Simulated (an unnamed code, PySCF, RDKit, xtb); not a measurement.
**C2H7BO3Si: which of the isomers drawn lies lowest?**

A sample of isomers of C2H7BO3Si is drawn. Aim: find which of them has the lowest free energy at 298.15 K, then its properties. The sample is small against all isomers, and the most stable one of this formula need not be in it.

The funnel: GFN2-xTB relaxations, single points with a density functional, relaxations at PBE-D3(BJ)/def2-SVP, harmonic vibrations (at GFN2-xTB), and a last energy at a higher level. All values are calculated.

## Step 1: Possible bonding patterns

Isomers were taken from a list of plausible structures; this is a sample, not all of them. That gives 5 candidates.

Candidates are built by distance geometry, with a force field where one applies, in up to four conformers (letters a to d).

## Step 2: Cheap relaxation of all starts

All 9 starts are relaxed the same way. One of them, c221a (taken from a list of plausible isomers, embedded by distance geometry and UFF), in full:

start.xyz reads:

```xyz
14
c221a
C     -0.674143     0.959380     0.396306
C     -0.350170     1.764732    -0.894513
B     -2.870144     0.418736    -0.267851
O     -3.939552     0.682653     0.737210
O     -1.562005    -0.085779     0.162419
O     -2.979867     0.963234    -1.645785
Si    -1.944597     2.280250    -1.687735
H     -3.714903     1.600857     1.064362
H      0.276371     0.566022     0.872512
H     -1.092319     1.642514     1.197623
H      0.243716     1.100911    -1.562555
H      0.235942     2.657511    -0.604638
H     -1.661833     2.678838    -3.074728
H     -2.534440     3.398175    -0.953535
```

Command:

```bash
xtb start.xyz --gfn 2 --opt
```

What it wrote, shortened:

```text
* xtb version 6.7.1
[...]
          :  # basis functions                  41          :
[...]
          :  # electrons                        40          :
[...]
          :  Hamiltonian                  GFN2-xTB          :
[...]
          :  net charge                          0          :
          :  unpaired electrons                  0          :
[...]
   *** convergence criteria satisfied after 13 iterations ***
[...]
   *** GEOMETRY OPTIMIZATION CONVERGED AFTER 29 ITERATIONS ***
[...]
   *** convergence criteria satisfied after 3 iterations ***
[...]
         ::                     SUMMARY                     ::
         :::::::::::::::::::::::::::::::::::::::::::::::::::::
         :: total energy             -23.200080414690 Eh    ::
         :: gradient norm              0.000700717608 Eh/a0 ::
         :: HOMO-LUMO gap              5.838545169833 eV    ::
         ::.................................................::
         :: SCC energy               -23.387251394130 Eh    ::
         :: -> isotropic ES            0.118051233370 Eh    ::
         :: -> anisotropic ES         -0.003860051012 Eh    ::
         :: -> anisotropic XC         -0.001280260336 Eh    ::
         :: -> dispersion             -0.009334216151 Eh    ::
         :: repulsion energy           0.187170979440 Eh    ::
         :: add. restraining           0.000000000000 Eh    ::
         :: total charge              -0.000000000000 e     ::
         :::::::::::::::::::::::::::::::::::::::::::::::::::::
[...]
        20        2.0000           -0.3985302             -10.8446 (HOMO)
        21                         -0.1839677              -5.0060 (LUMO)
[...]
          | TOTAL ENERGY              -23.200080414690 Eh   |
          | GRADIENT NORM               0.000700717608 Eh/α |
          | HOMO-LUMO GAP               5.838545169833 eV   |
           -------------------------------------------------
[...]
```

## Step 3: Distinct minima at GFN2-xTB

9 of the 9 relaxations converged; 2 ended on a minimum already found. 7 distinct structures remain:

```
label  start       SMILES after     spin  energy (kcal/mol)
c667b  drawn     [SiH3]OB1OCCO1  singlet                0.0
c667a  drawn     [SiH3]OB1OCCO1  singlet                0.7
c221a  drawn     OB1OCC[SiH2]O1  singlet                2.7
c126b  drawn     COB1OC[SiH2]O1  singlet               15.4
c521b  drawn  OB(O)/C=C/O[SiH3]  singlet               48.3
c521a  drawn  OB(O)/C=C/O[SiH3]  singlet               50.1
c098a  drawn     OB1OC[SiH2]CO1  singlet               52.2
```

## Step 4: Screening with a density functional

A choice of the minima (the low ones first, few conformers of a pattern, up to a cap) and the lowest that fell apart get a single point at r2SCAN-D4/def2-SVP on the tight-binding geometry, and one at HF/STO-3G for comparison. The lowest singlets are also tried as triplets at the same geometry (label ending in t). The first, c667b:

input.yaml reads:

```yaml
crystal:
  periodic: [false, false, false]
  atoms:
    - symbol: C
      position_ang: [-0.678704, 1.915091, 1.745223]
    - symbol: C
      position_ang: [0.312901, 2.578590, 0.756570]
    - symbol: B
      position_ang: [0.319472, 0.332321, 0.460834]
    - symbol: O
      position_ang: [0.629734, -0.847763, -0.044374]
    - symbol: O
      position_ang: [-0.587846, 0.531195, 1.482893]
    - symbol: O
      position_ang: [0.863981, 1.512144, 0.015130]
    - symbol: Si
      position_ang: [0.390869, -2.445846, 0.064587]
    - symbol: H
      position_ang: [1.463468, -2.964849, 0.914166]
    - symbol: H
      position_ang: [0.503815, -2.861500, -1.331535]
    - symbol: H
      position_ang: [-0.921073, -2.762955, 0.629519]
    - symbol: H
      position_ang: [-0.407708, 2.096113, 2.789577]
    - symbol: H
      position_ang: [-1.710187, 2.239619, 1.577385]
    - symbol: H
      position_ang: [-0.186098, 3.266758, 0.067769]
    - symbol: H
      position_ang: [1.122030, 3.105467, 1.271522]
basis:
  gaussian:
    orbitals: def2-SVP
hamiltonian:
  xc: r2scan
  dispersion: d4
scf:
  lower_state_search: "off"
```

Command:

```bash
dft run input.yaml --threads 4 --pin off --max-ram 7830MiB --events-out events.jsonl --progress --plain --runs-dir runs
```

What it wrote, shortened:

```text
Warning: RAYON_NUM_THREADS=4 ignored (pool sized by the plan → 4); use --threads N
Functional definition: r2SCAN
  name "r2SCAN"
[...]
1501 factors; their error is unknown
[...]
mean field -16872.62783113 eV, -620.0576361163 hartree, gradient 7.1e-6 eV, S^2 0.000000; 0 other end points of the search recorded, 0 dependent functions left out
reference -16872.62784370 eV, -620.0576365781 hartree; 31, 31 occupied and 106, 106 virtual orbitals, 1501 factors
Total energy: -16872.70637134 eV, -620.0605224155 hartree
Checks for a lower state left out: stability, starts, cluster_reference, orbital_swaps, neighbouring_geometries, increment
```

Run time: 1.4 s. Hardware: 4 threads of Intel Xeon Platinum 8259CL at 2.50GHz (Skylake/Cascade Lake), shared host; peak memory 0.19 GiB.

Relative energies in kcal/mol, each column from its lowest structure that stays in one piece:

```
 label          SMILES     spin  GFN2-xTB  HF/STO-3G  r2SCAN-D4/def2-SVP
 c221a  OB1OCC[SiH2]O1  singlet       2.7        0.0                 0.0
 c667b  [SiH3]OB1OCCO1  singlet       0.0        3.3                21.1
 c126b  COB1OC[SiH2]O1  singlet      15.4        6.0                21.1
 c667a  [SiH3]OB1OCCO1  singlet       0.7        6.9                22.4
c221at  OB1OCC[SiH2]O1  triplet         –          –               159.6
c126bt  COB1OC[SiH2]O1  triplet         –          –               171.2
c667bt  [SiH3]OB1OCCO1  triplet         –          –               186.8
```

## Step 5: Third filter: density-functional geometries

3 candidates are relaxed at PBE-D3(BJ)/def2-SVP (chosen among the lowest in one piece). The first, c221a:

input.yaml reads:

```yaml
crystal:
  periodic: [false, false, false]
  atoms:
    - {symbol: C, position_ang: [-0.509086, 1.204619, 0.469740]}
    - {symbol: C, position_ang: [-0.268676, 1.646213, -0.976188]}
    - {symbol: B, position_ang: [-2.871363, 0.752649, 0.120095]}
    - {symbol: O, position_ang: [-3.938326, -0.000330, 0.468948]}
    - {symbol: O, position_ang: [-1.678546, 0.430460, 0.665707]}
    - {symbol: O, position_ang: [-3.026237, 1.786604, -0.771470]}
    - {symbol: Si, position_ang: [-1.836022, 2.563628, -1.558640]}
    - {symbol: H, position_ang: [-4.752333, 0.256563, 0.036746]}
    - {symbol: H, position_ang: [0.314200, 0.576529, 0.827811]}
    - {symbol: H, position_ang: [-0.570419, 2.091942, 1.114515]}
    - {symbol: H, position_ang: [-0.094825, 0.759754, -1.587625]}
    - {symbol: H, position_ang: [0.641542, 2.241479, -1.003430]}
    - {symbol: H, position_ang: [-2.111164, 2.369938, -2.979653]}
    - {symbol: H, position_ang: [-1.866690, 3.947985, -1.087465]}
basis:
  gaussian:
    orbitals: def2-SVP
hamiltonian:
  xc: pbe
  dispersion: d3bj
relax:
  f_tol: 0.006
scf:
  lower_state_search: off
```

Command:

```bash
dft run input.yaml --threads 4 --pin off --max-ram 7830MiB --events-out events.jsonl --progress --plain --runs-dir runs
```

What it wrote, shortened:

```text
Warning: RAYON_NUM_THREADS=4 ignored (pool sized by the plan → 4); use --threads N
[...]
Functional definition: PBE
  name "PBE"
[...]
1501 factors; their error is unknown
[...]
mean field -16864.23512711 eV, -619.7492099321 hartree, gradient 2.9e-6 eV, S^2 0.000000; 0 other end points of the search recorded, 0 dependent functions left out
[...]
reference -16864.23516600 eV, -619.7492113614 hartree; 31, 31 occupied and 106, 106 virtual orbitals, 1501 factors
[...]
Atom 10 at    -0.126521     0.727880    -1.602817 Å, force    -0.000190    -0.000807    -0.000674 eV/Å
Atom 11 at     0.628625     2.251291    -1.052086 Å, force     0.001656     0.000115     0.000211 eV/Å
Atom 12 at    -2.039816     2.481103    -3.043662 Å, force    -0.000346     0.000720    -0.001043 eV/Å
Atom 13 at    -1.807279     3.999744    -1.132503 Å, force     0.000198     0.000808     0.001195 eV/Å
Dipole moment:     0.244785     0.304124    -0.277418 e Å
Checks for a lower state left out: stability, starts, cluster_reference, orbital_swaps, neighbouring_geometries, increment
```

Run time: 11 s. Hardware: 4 threads of Intel Xeon Platinum 8259CL at 2.50GHz (Skylake/Cascade Lake), shared host; peak memory 0.2 GiB.

Energy change by step (eV): 0.0000, -0.1775, -0.2138, -0.2188, -0.2200, -0.2205, -0.2205, -0.2206.

After the run. Bond lengths: C1–C2 1.538 Å, B3–O4 1.371 Å, C1–O5 1.421 Å, B3–O5 1.377 Å, B3–O6 1.390 Å, C2–Si7 1.890 Å, O6–Si7 1.695 Å, O4–H8 0.973 Å, C1–H9 1.110 Å, C1–H10 1.117 Å, C2–H11 1.111 Å, C2–H12 1.110 Å, Si7–H13 1.502 Å, Si7–H14 1.504 Å. Some angles: C1–C2–Si7 108.1°, C2–C1–O5 113.4°, O4–B3–O5 116.4°, O4–B3–O6 119.8°, O5–B3–O6 123.8°, C1–O5–B3 122.6°, B3–O6–Si7 123.2°, C2–Si7–O6 103.4°, C1–C2–H11 109.7°, C1–C2–H12 110.3°.

## Step 6: The relaxed candidates

```
label     spin  r2SCAN-D4/def2-SVP (kcal/mol)  PBE-D3(BJ)/def2-SVP, relaxed (kcal/mol)   time
c221a  singlet                            0.0                                      0.0   11 s
c667b  singlet                           21.1                                     19.4   27 s
c126b  singlet                           21.1                                     19.6  8.7 s
```

c221a: Bond lengths: C1–C2 1.538 Å, B3–O4 1.371 Å, C1–O5 1.421 Å, B3–O5 1.377 Å, B3–O6 1.390 Å, C2–Si7 1.890 Å, O6–Si7 1.695 Å, O4–H8 0.973 Å, C1–H9 1.110 Å, C1–H10 1.117 Å, C2–H11 1.111 Å, C2–H12 1.110 Å, Si7–H13 1.502 Å, Si7–H14 1.504 Å. Some angles: C1–C2–Si7 108.1°, C2–C1–O5 113.4°, O4–B3–O5 116.4°, O4–B3–O6 119.8°, O5–B3–O6 123.8°, C1–O5–B3 122.6°, B3–O6–Si7 123.2°, C2–Si7–O6 103.4°, C1–C2–H11 109.7°, C1–C2–H12 110.3°.

c667b: Bond lengths: C1–C2 1.552 Å, B3–O4 1.361 Å, C1–O5 1.431 Å, B3–O5 1.387 Å, C2–O6 1.430 Å, B3–O6 1.380 Å, O4–Si7 1.691 Å, Si7–H8 1.503 Å, Si7–H9 1.499 Å, Si7–H10 1.503 Å, C1–H11 1.110 Å, C1–H12 1.113 Å, C2–H13 1.110 Å, C2–H14 1.113 Å. Some angles: C1–C2–O6 105.0°, C2–C1–O5 104.6°, B3–O4–Si7 128.1°, O4–B3–O5 123.3°, O4–B3–O6 122.9°, O5–B3–O6 113.8°, C1–O5–B3 107.0°, C2–O6–B3 106.9°, C1–C2–H13 112.8°, C1–C2–H14 111.9°.

c126b: Bond lengths: C1–O4 1.418 Å, B3–O4 1.359 Å, C2–O5 1.436 Å, B3–O5 1.391 Å, B3–O6 1.389 Å, C2–Si7 1.928 Å, O6–Si7 1.699 Å, C1–H8 1.111 Å, C1–H9 1.109 Å, C1–H10 1.110 Å, C2–H11 1.112 Å, C2–H12 1.112 Å, Si7–H13 1.502 Å, Si7–H14 1.502 Å. Some angles: C1–O4–B3 121.6°, O4–B3–O5 121.7°, O4–B3–O6 119.9°, O5–B3–O6 118.4°, C2–O5–B3 114.6°, O5–C2–Si7 103.4°, B3–O6–Si7 110.0°, C2–Si7–O6 93.7°, O4–C1–H8 109.6°, O4–C1–H9 112.2°.

## Step 7: Harmonic analysis of the finalists

The lowest few in one piece go on as finalists. In this search the thermal terms come from GFN2-xTB at its own nearest minimum. The first, c221a:

start.xyz reads:

```xyz
14
c221a
C     -0.513893     1.202509     0.489703
C     -0.286260     1.627710    -0.970858
B     -2.892955     0.719891     0.130364
O     -3.954789    -0.055611     0.516910
O     -1.668455     0.393554     0.668728
O     -3.091506     1.764881    -0.764011
Si    -1.822600     2.557939    -1.559329
H     -4.759335     0.239798     0.055770
H      0.348663     0.610585     0.861635
H     -0.581825     2.106758     1.141248
H     -0.126521     0.727880    -1.602817
H      0.628625     2.251291    -1.052086
H     -2.039816     2.481103    -3.043662
H     -1.807279     3.999744    -1.132503
```

Command:

```bash
xtb start.xyz --gfn 2 --ohess tight
```

What it wrote, shortened:

```text
[...]
         ::                     SUMMARY                     ::
         :::::::::::::::::::::::::::::::::::::::::::::::::::::
         :: total energy             -23.200081641979 Eh    ::
         :: gradient norm              0.000258638630 Eh/a0 ::
         :: HOMO-LUMO gap              5.837320694710 eV    ::
         ::.................................................::
         :: SCC energy               -23.387086704971 Eh    ::
         :: -> isotropic ES            0.118035716182 Eh    ::
         :: -> anisotropic ES         -0.003842341869 Eh    ::
         :: -> anisotropic XC         -0.001253800972 Eh    ::
         :: -> dispersion             -0.009334485464 Eh    ::
         :: repulsion energy           0.187005062993 Eh    ::
         :: add. restraining           0.000000000000 Eh    ::
         :: total charge               0.000000000000 e     ::
         :::::::::::::::::::::::::::::::::::::::::::::::::::::
[...]
          | TOTAL ENERGY              -23.200081641981 Eh   |
          | TOTAL ENTHALPY            -23.092889178912 Eh   |
          | TOTAL FREE ENERGY         -23.133201074863 Eh   |
          | GRADIENT NORM               0.000258683593 Eh/α |
[...]
```

## Step 8: Thermal terms of the finalists

As xtb prints them, at 298.15 K, with its own treatment of low modes:

```
label          SMILES     spin  lowest mode (cm⁻¹)  zero-point (kcal/mol)  G − E (kcal/mol)
c221a  OB1OCC[SiH2]O1  singlet                 111                   61.9              42.0
c667b  [SiH3]OB1OCCO1  singlet                  19                   60.0              38.8
c126b  COB1OC[SiH2]O1  singlet                  41                   61.0              40.3
```

## Step 9: Energies at the top level

Single points at CCSD(T)/def2-SVP + MP2/def2-TZVPP - MP2/def2-SVP on the refined geometries decide the order.

c221a, CCSD(T)/def2-SVP:

input.yaml reads:

```yaml
basis:
  gaussian: {orbitals: def2-SVP}
crystal:
  periodic: [false, false, false]
  atoms:
    - {symbol: C, position_ang: [-0.513893, 1.202509, 0.489703]}
    - {symbol: C, position_ang: [-0.286260, 1.627710, -0.970858]}
    - {symbol: B, position_ang: [-2.892955, 0.719891, 0.130364]}
    - {symbol: O, position_ang: [-3.954789, -0.055611, 0.516910]}
    - {symbol: O, position_ang: [-1.668455, 0.393554, 0.668728]}
    - {symbol: O, position_ang: [-3.091506, 1.764881, -0.764011]}
    - {symbol: Si, position_ang: [-1.822600, 2.557939, -1.559329]}
    - {symbol: H, position_ang: [-4.759335, 0.239798, 0.055770]}
    - {symbol: H, position_ang: [0.348663, 0.610585, 0.861635]}
    - {symbol: H, position_ang: [-0.581825, 2.106758, 1.141248]}
    - {symbol: H, position_ang: [-0.126521, 0.727880, -1.602817]}
    - {symbol: H, position_ang: [0.628625, 2.251291, -1.052086]}
    - {symbol: H, position_ang: [-2.039816, 2.481103, -3.043662]}
    - {symbol: H, position_ang: [-1.807279, 3.999744, -1.132503]}
correlation: {method: ccsd_t, frozen_orbitals: {B: 1, O: 1, Si: 5, C: 1, H: 0}}
```

Command:

```bash
dft run input.yaml --threads 4 --pin off --max-ram 7830MiB --events-out events.jsonl --progress --plain --runs-dir runs
```

What it wrote, shortened:

```text
Warning: RAYON_NUM_THREADS=4 ignored (pool sized by the plan → 4); use --threads N
Functional definition: HF
  name "HF"
[...]
1348 factors; integrals over basis functions are off by at most 1.2e-3 eV
[...]
mean field -16813.47395338 eV, -617.8837712047 hartree, gradient 9.4e-6 eV, S^2 0.000000; 0 other end points of the search recorded, 0 dependent functions left out
11 core orbitals not correlated: weight in the atoms' cores, before any rotation towards them, 1.000 or more for the frozen orbitals, at most 0.000 for the correlated occupied ones
reference -16813.47395338 eV, -617.8837712047 hartree; 20, 20 occupied and 106, 106 virtual orbitals, 1348 factors
second order -27.13560316 eV of doubles, -0.00000000 eV of singles
cycle   1  -27.73515995 eV  change   -6.0e-1 eV  update   1.2e-1
[...]
cycle   9  -28.57927769 eV  change   -2.8e-6 eV  update   1.6e-5
perturbative correction -0.78193176 eV, -0.0287354622 hartree
Total energy: -16842.83516283 eV, -618.9627757502 hartree
```

Wall time 16 s (4 threads of Intel Xeon Platinum 8259CL at 2.50GHz (Skylake/Cascade Lake), shared host); peak memory 1.1 GiB.

## Step 10: c221a at MP2/def2-TZVPP

input.yaml reads:

```yaml
crystal:
  periodic: [false, false, false]
  atoms:
    - symbol: C
      position_ang: [-0.513893, 1.202509, 0.489703]
    - symbol: C
      position_ang: [-0.286260, 1.627710, -0.970858]
    - symbol: B
      position_ang: [-2.892955, 0.719891, 0.130364]
    - symbol: O
      position_ang: [-3.954789, -0.055611, 0.516910]
    - symbol: O
      position_ang: [-1.668455, 0.393554, 0.668728]
    - symbol: O
      position_ang: [-3.091506, 1.764881, -0.764011]
    - symbol: Si
      position_ang: [-1.822600, 2.557939, -1.559329]
    - symbol: H
      position_ang: [-4.759335, 0.239798, 0.055770]
    - symbol: H
      position_ang: [0.348663, 0.610585, 0.861635]
    - symbol: H
      position_ang: [-0.581825, 2.106758, 1.141248]
    - symbol: H
      position_ang: [-0.126521, 0.727880, -1.602817]
    - symbol: H
      position_ang: [0.628625, 2.251291, -1.052086]
    - symbol: H
      position_ang: [-2.039816, 2.481103, -3.043662]
    - symbol: H
      position_ang: [-1.807279, 3.999744, -1.132503]
basis:
  gaussian:
    orbitals: def2-TZVPP
correlation:
  method: mp2
  frozen_orbitals: {B: 1, O: 1, Si: 5, C: 1, H: 0}
```

Command:

```bash
dft run input.yaml --threads 4 --pin off --max-ram 7830MiB --events-out events.jsonl --progress --plain --runs-dir runs
```

What it wrote, shortened:

```text
Warning: RAYON_NUM_THREADS=4 ignored (pool sized by the plan → 4); use --threads N
Functional definition: HF
  name "HF"
[...]
1978 factors; integrals over basis functions are off by at most 1.0e-3 eV
[...]
mean field -16826.98895236 eV, -618.3804382566 hartree, gradient 1.7e-6 eV, S^2 0.000000; 0 other end points of the search recorded, 0 dependent functions left out
11 core orbitals not correlated: weight in the atoms' cores, before any rotation towards them, 1.000 or more for the frozen orbitals, at most 0.000 for the correlated occupied ones
reference -16826.98895236 eV, -618.3804382566 hartree; 20, 20 occupied and 295, 295 virtual orbitals, 1978 factors
second order -34.10265378 eV of doubles, -0.00000000 eV of singles
Total energy: -16861.09160615 eV, -619.6336876676 hartree
```

Wall time 7.5 s (4 threads of Intel Xeon Platinum 8259CL at 2.50GHz (Skylake/Cascade Lake), shared host); peak memory 1.1 GiB.

## Step 11: c667b at CCSD(T)/def2-SVP

input.yaml reads:

```yaml
basis:
  gaussian:
    orbitals: def2-SVP
crystal:
  periodic: [false, false, false]
  atoms:
    - {symbol: C, position_ang: [-0.556029, 1.785312, 1.805874]}
    - {symbol: C, position_ang: [0.266737, 2.592696, 0.767417]}
    - {symbol: B, position_ang: [0.334734, 0.394313, 0.256165]}
    - {symbol: O, position_ang: [0.644782, -0.753904, -0.406210]}
    - {symbol: O, position_ang: [-0.281674, 0.415113, 1.498474]}
    - {symbol: O, position_ang: [0.607768, 1.648357, -0.250983]}
    - {symbol: Si, position_ang: [0.338719, -2.348019, 0.069001]}
    - {symbol: H, position_ang: [1.040372, -2.659643, 1.360811]}
    - {symbol: H, position_ang: [0.876017, -3.221389, -1.023999]}
    - {symbol: H, position_ang: [-1.138097, -2.579441, 0.224328]}
    - {symbol: H, position_ang: [-0.263395, 2.006106, 2.853288]}
    - {symbol: H, position_ang: [-1.649050, 1.971300, 1.708914]}
    - {symbol: H, position_ang: [-0.306167, 3.434984, 0.327040]}
    - {symbol: H, position_ang: [1.199937, 3.008599, 1.209145]}
correlation:
  method: ccsd_t
  frozen_orbitals: {B: 1, O: 1, Si: 5, C: 1, H: 0}
```

Command:

```bash
dft run input.yaml --threads 4 --pin off --max-ram 7830MiB --events-out events.jsonl --progress --plain --runs-dir runs
```

What it wrote, shortened:

```text
Warning: RAYON_NUM_THREADS=4 ignored (pool sized by the plan → 4); use --threads N
Functional definition: HF
  name "HF"
[...]
1347 factors; integrals over basis functions are off by at most 1.2e-3 eV
[...]
mean field -16812.77020284 eV, -617.8579088495 hartree, gradient 1.2e-6 eV, S^2 0.000000; 0 other end points of the search recorded, 0 dependent functions left out
11 core orbitals not correlated: weight in the atoms' cores, before any rotation towards them, 1.000 or more for the frozen orbitals, at most 0.000 for the correlated occupied ones
reference -16812.77020284 eV, -617.8579088495 hartree; 20, 20 occupied and 106, 106 virtual orbitals, 1347 factors
second order -26.95108213 eV of doubles, -0.00000000 eV of singles
cycle   1  -27.59303199 eV  change   -6.4e-1 eV  update   1.2e-1
[...]
cycle   9  -28.49238190 eV  change   -1.6e-5 eV  update   1.7e-5
perturbative correction -0.78108779 eV, -0.0287044469 hartree
Total energy: -16842.04367254 eV, -618.9336890185 hartree
```

Wall time 15 s (4 threads of Intel Xeon Platinum 8259CL at 2.50GHz (Skylake/Cascade Lake), shared host); peak memory 1.1 GiB.

[end of part 1 of 2]
